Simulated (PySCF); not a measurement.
# doublet [CSe2]− at 6 levels

Aim: a comparison of 6 runs (UHF/STO-3G, UB3LYP/6-31G*, U-wB97M-V/aug-cc-pVDZ, UB3LYP/aug-cc-pVDZ, UBLYP/aug-cc-pVDZ, USVWN5/aug-cc-pVDZ) of doublet [CSe2]−. Input form: a Python script.

The calculation is run with PySCF 2.14.0.

3 further runs of the same task are left out: 3 set aside as unsound or not needed.

## (1) The system as given

[CSe2]− has 3 atoms, charge -1, and is taken as a doublet. As SMILES of the parent species, `[Se]=C=[Se]`. Geometry: a GFN2-xTB relaxation, a rough one for these elements and not checked as a minimum. That shape belongs to the parent species and isn't relaxed for this state.

Bond lengths: Se1–C2 1.682 Å, C2–Se3 1.682 Å. Angles: Se1–C2–Se3 180.0°.

## (2) The energy at UHF/STO-3G (run 1)

Contents of start.xyz:

```xyz
3

Se    -1.260920     0.947530    -0.584010
C      0.000150     0.000280     0.000100
Se     1.260770    -0.947810     0.583910
```

Contents of input.py:

```python
from pyscf import gto

system = gto.M(
    atom='start.xyz',
    spin=1,
    charge=-1,
    max_memory=1860,
    basis='sto-3g',
    verbose=4,
)

mf = system.UHF()
mf.conv_tol = 1e-10
mf.kernel()
if not mf.converged:
    mf = mf.newton().run(mf.mo_coeff, mf.mo_occ)

e_tot = mf.e_tot
print(f'total energy: {e_tot:.8f} hartree')
```

Run with:

```
OMP_NUM_THREADS=1 python input.py
```

Output:

```text
PySCF version 2.14.0

[... 36 lines left out ...]
[... the frontier-level lines of each cycle are left out ...]
[... 48 lines left out ...]
converged SCF energy = -4784.3563769537  <S^2> = 0.78071065  2S+1 = 2.0304784
total energy: -4784.35637695 hartree
```

It took 1.1 s on 1 thread of Arm Neoverse V1, shared host; peak memory 0.12 GiB.

## (3) The energy at UB3LYP/6-31G(d) (spherical functions) (run 2)

Contents of input.py:

```python
from pyscf import gto, dft

mol = gto.M(
    atom='''
Se      -1.260920       0.947530      -0.584010
C        0.000150       0.000280       0.000100
Se       1.260770      -0.947810       0.583910
''',
    spin=1,
    charge=-1,
    basis='6-31g*',
    verbose=4,
    max_memory=1860,
)

mf = dft.UKS(mol)
mf.xc = 'b3lyp'
mf.conv_tol = 1e-10
mf.grids.level = 5
mf.kernel()
if not mf.converged:
    mf = mf.newton().run(mf.mo_coeff, mf.mo_occ)

etot = mf.e_tot
print('E(%s) = %.9f' % ('B3LYP', etot))
```

Run with:

```
OMP_NUM_THREADS=1 python input.py
```

Output:

```text
PySCF version 2.14.0

[... 50 lines left out ...]
[... the frontier-level lines of each cycle are left out ...]
[... 3 lines left out ...]
[... 50 lines left out ...]
converged SCF energy = -4840.66939083314  <S^2> = 0.75481674  2S+1 = 2.004811
E(B3LYP) = -4840.669390833
```

It took 22 s on 1 thread of Arm Neoverse V1, shared host; peak memory 0.42 GiB.

## (4) The energy at U-wB97M-V/aug-cc-pVDZ (run 3)

Contents of job.py:

```python
from pyscf import gto, dft

mol = gto.M(
    atom='Se -1.260920 0.947530 -0.584010; C 0.000150 0.000280 0.000100; Se 1.260770 -0.947810 0.583910',
    charge=-1,
    basis='aug-cc-pvdz',
    verbose=3,
    max_memory=1860,
    spin=1,
)

ks = dft.UKS(mol, xc='wb97m-v')
ks.conv_tol = 1e-10
ks.nlcgrids.level = 1
ks.grids.level = 5
ks.kernel()
if not ks.converged:
    ks = ks.newton().run(ks.mo_coeff, ks.mo_occ)

etot = ks.e_tot
print(f'total energy: {etot:.8f} hartree')
```

Run with:

```
OMP_NUM_THREADS=1 python job.py
```

Output:

```text
WARN: HOMO -0.0725907137588882 >= LUMO -0.072590713758889

converged SCF energy = -4840.88123917574  <S^2> = 0.75676895  2S+1 = 2.0067575
total energy: -4840.88123918 hartree
```

It took 97 s on 1 thread of Arm Neoverse V1, shared host; peak memory 0.52 GiB.

Runs 4 to 5 aren't shown in full; the table further down has their settings and results.

## (5) A single-point energy at USVWN5/aug-cc-pVDZ (run 6)

Contents of run.py:

```python
from pyscf import gto, dft

mol = gto.M(
    atom=[
    ('Se', (-1.260920, 0.947530, -0.584010)),
    ('C', (0.000150, 0.000280, 0.000100)),
    ('Se', (1.260770, -0.947810, 0.583910)),
],
    charge=-1,
    basis='aug-cc-pvdz',
    verbose=3,
    max_memory=1860,
    spin=1,
)

mf = dft.UKS(mol)
mf.xc = 'svwn'
mf.grids.level = 5
mf.conv_tol = 1e-10
mf.kernel()
if not mf.converged:
    mf = mf.newton().run(mf.mo_coeff, mf.mo_occ)

etot = mf.e_tot
print(f'total energy: {etot:.8f} hartree')
```

Run with:

```
OMP_NUM_THREADS=1 python run.py
```

Output:

```text
converged SCF energy = -4834.00818174625  <S^2> = 0.75242123  2S+1 = 2.0024198
total energy: -4834.00818175 hartree
```

Run time: 20 s. Hardware: 1 thread of Arm Neoverse V1, shared host; peak memory 0.31 GiB.

## (6) The series

| run | level | integration grid | nlc grid | energy (Eh) | HOMO energy (eV) | LUMO energy (eV) | ⟨S²⟩ | wall time |
| --- | --- | --- | --- | --- | --- | --- | --- | --- |
| 1 | UHF/STO-3G | – | – | -4784.356377 | 2.98 | 12.53 | 0.781 | 1.1 s |
| 2 | UB3LYP/6-31G* (spherical functions) | 5 | – | -4840.669391 | 2.09 | 3.82 | 0.755 | 22 s |
| 3 | U-wB97M-V/aug-cc-pVDZ | 5 | 1 | -4840.881239 | -0.58 | 4.16 | 0.757 | 97 s |
| 4 | UB3LYP/aug-cc-pVDZ | 5 | – | -4841.233791 | 1.40 | 2.88 | 0.756 | 32 s |
| 5 | UBLYP/aug-cc-pVDZ | 5 | – | -4841.230459 | 2.23 | 2.40 | 0.753 | 27 s |
| 6 | USVWN5/aug-cc-pVDZ | 5 | – | -4834.008182 | 2.10 | 2.10 | 0.752 | 20 s |

## (7) Outcome

| quantity | value |
| --- | --- |
| run 6: total energy | -4834.00818 Eh |
| run 6: HOMO energy (highest over α and β) | 2.10 eV |
| run 6: LUMO energy (lowest over α and β) | 2.10 eV |
| run 6: ⟨S²⟩ | 0.752 |

What this shows: Totals of different functionals can't be ranked against each other. In runs 1, 2, 4, 5, 6 the HOMO lies above zero, so the outermost electron may be held by the basis alone. In run 1 the basis is minimal, so the values are rough. All runs together took 3.3 min, the longest 97 s.
